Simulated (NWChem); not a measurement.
Molecule: norbornene (C7H10); SMILES C1=C[C@H]2CC[C@@H]1C2

```xyz
17

C     -0.5168     1.2733    -0.6762
C     -0.5168     1.2733     0.6762
C      0.3252     0.0892     1.1286
C     -0.5103    -1.1916     0.7788
C     -0.5103    -1.1916    -0.7788
C      0.3252     0.0892    -1.1286
C      1.3824     0.0513     0.0000
H     -1.1122     1.9137    -1.3433
H     -1.1122     1.9137     1.3433
H      0.6957     0.1191     2.1706
H     -1.5269    -1.1503     1.2161
H     -0.0122    -2.0966     1.1827
H     -1.5269    -1.1503    -1.2161
H     -0.0122    -2.0966    -1.1827
H      0.6957     0.1191    -2.1706
H      2.0417     0.9417     0.0000
H      1.9982    -0.8728     0.0000
```
Atoms are numbered in this order, from 1.

Computed with NWChem. Pople sets run with spherical d functions. Geometry: optimised at PBE-D3(BJ)/def2-SVP. Not confirmed as a minimum by frequencies. LC-ωPBE (HJS hole) with 6-31G*; x = 1 − exp(−ω/0.25 bohr⁻¹) is a scale chosen for this fit.

| row | x | −ε(HOMO) (eV) |
|---|---|---|
| ω = 0.20 | 0.551 | 7.98 |
| ω = 0.30 | 0.699 | 8.77 |
| ω = 0.40 | 0.798 | 9.27 |
| ω = 0.50 | 0.865 | withheld |
| ω = 0.80 | 0.959 | 9.94 |

Fit a straight line of the last column on the one before it, predict the withheld value, and compare with the run.


1. Means of the 4 shown rows: x = 0.7518, y = 8.990. Slope Σ(x − x̄)(y − ȳ)/Σ(x − x̄)² = 0.4242/0.08817 = 4.811; intercept 5.373.
2. The shown rows scatter about the line by 0.046 (root mean square); the largest residual is +0.06, at ω = 0.40.
3. At x = 0.865 (ω = 0.50; inside the shown range) the line gives 9.53.
4. The run gives 9.58, +0.05 from the line, 1.1 times the scatter.
